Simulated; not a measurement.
**Sc2BTe4Br: a trial structure relaxed**

Aim: relax a trial structure of Sc2BTe4Br and see where it ends.

Computed with an electronic-structure code (DFT PBE, scalar-relativistic, plane waves, PAW, unless a step's input says otherwise).

## (1) Starting point

The structure is tetragonal, space group P4/mmm (No. 123). Conventional cell: a = 6.580 Å, b = 6.580 Å, c = 4.950 Å, α = 90.00°, β = 90.00°, γ = 90.00°. Sc (site symmetry 4/mmm) is surrounded by 4 Te at 1.94 Å and 2 B at 2.47 Å. Around Sc (site symmetry 4/mmm) lie 2 Br at 2.47 Å. Around B (site symmetry 4/mmm) lie 2 Sc at 2.47 Å. Around Te (site symmetry m2m) lie 1 Sc at 1.94 Å. Around Br (site symmetry 4/mmm) lie 2 Sc at 2.47 Å.

Structure file:

```
CELL_PARAMETERS angstrom
6.58003 0.00000 0.00000
0.00000 6.58003 0.00000
0.00000 0.00000 4.94956
ATOMIC_POSITIONS crystal
Sc 0.00000 0.00000 0.00000
Sc 0.50000 0.50000 0.00000
B 0.00000 0.00000 0.50000
Te 0.29420 0.00000 0.00000
Te 0.70580 0.00000 0.00000
Te 0.00000 0.29420 0.00000
Te 0.00000 0.70580 0.00000
Br 0.50000 0.50000 0.50000
```

The cell is invented: random cell by space group and Wyckoff sites (P4/mmm, No. 123). The dimensions are guesses.

## (2) A first look at the guess

Contents of input.yaml:

```yaml
crystal:
  lattice:
    - [6.58003445, 0.0, 0.0]
    - [0.0, 6.58003445, 0.0]
    - [0.0, 0.0, 4.94955821]
  atoms:
    - { symbol: Sc, position: [0.0, 0.0, 0.0] }
    - { symbol: Sc, position: [0.5, 0.5, 0.0] }
    - { symbol: B, position: [0.0, 0.0, 0.5] }
    - { symbol: Te, position: [0.29419681, 0.0, 0.0] }
    - { symbol: Te, position: [0.70580319, 0.0, 0.0] }
    - { symbol: Te, position: [0.0, 0.29419681, 0.0] }
    - { symbol: Te, position: [0.0, 0.70580319, 0.0] }
    - { symbol: Br, position: [0.5, 0.5, 0.5] }
basis:
  ecutwfc: 420
kpoints:
  mp_grid: { grid: [4, 4, 4] }
hamiltonian:
  xc: pbe
scf:
  occupations: { method: gaussian, width: 0.1 }
  lower_state_search: "off"
output:
  forces: true
  stress: true
  eigenvalues: true
```

On the command line:

```
$ dft run input.yaml --threads 1 --pin off --max-ram 2560MiB --backend cpu --events-out ev --progress --plain --runs-dir out
```

Standard output (excerpt; [...] marks lines left out):

```text
[...]
SCF converged after 11 iterations
Free energy (F): -35103.760092 eV
[...]
E sigma→0 (E₀):  -35103.730122 eV
Entropy (-TS):   -0.059939 eV (-7.492 meV/atom)
Fermi energy:    9.276993 eV
[...]
--- Forces (eV/Å), atoms counted from 1 ---
  atom   1  Sc     0.00000000     0.00000000     0.00000000
  atom   2  Sc     0.00000000     0.00000000     0.00000000
  atom   3  B      0.00000000     0.00000000     0.00000000
  atom   4  Te    20.86619604     0.00000000     0.00000000
  atom   5  Te   -20.86619604     0.00000000     0.00000000
  atom   6  Te     0.00000000    20.86619604     0.00000000
  atom   7  Te     0.00000000   -20.86619604     0.00000000
  atom   8  Br     0.00000000    -0.00000000     0.00000000
[...]
--- Stress (GPa, compression-positive) ---
       71.272466       0.000000       0.000000
        0.000000      71.272466       0.000000
        0.000000       0.000000       0.455601
  P = ⅓ Tr σ = 47.6668 GPa (476.668 kbar)
--- Band table (eV; the first three rows and the last of 18) ---
[...]
```

Wall time 18 s (1 thread of Intel Xeon Platinum 8259CL at 2.50GHz (Skylake/Cascade Lake), shared host); peak memory 0.62 GiB.

Read-out: pressure 47.7 GPa, largest force 20.87 eV/Å, gap on this mesh none (metal). A cheap, loose relaxation comes first.

[end of part 1 of 3]
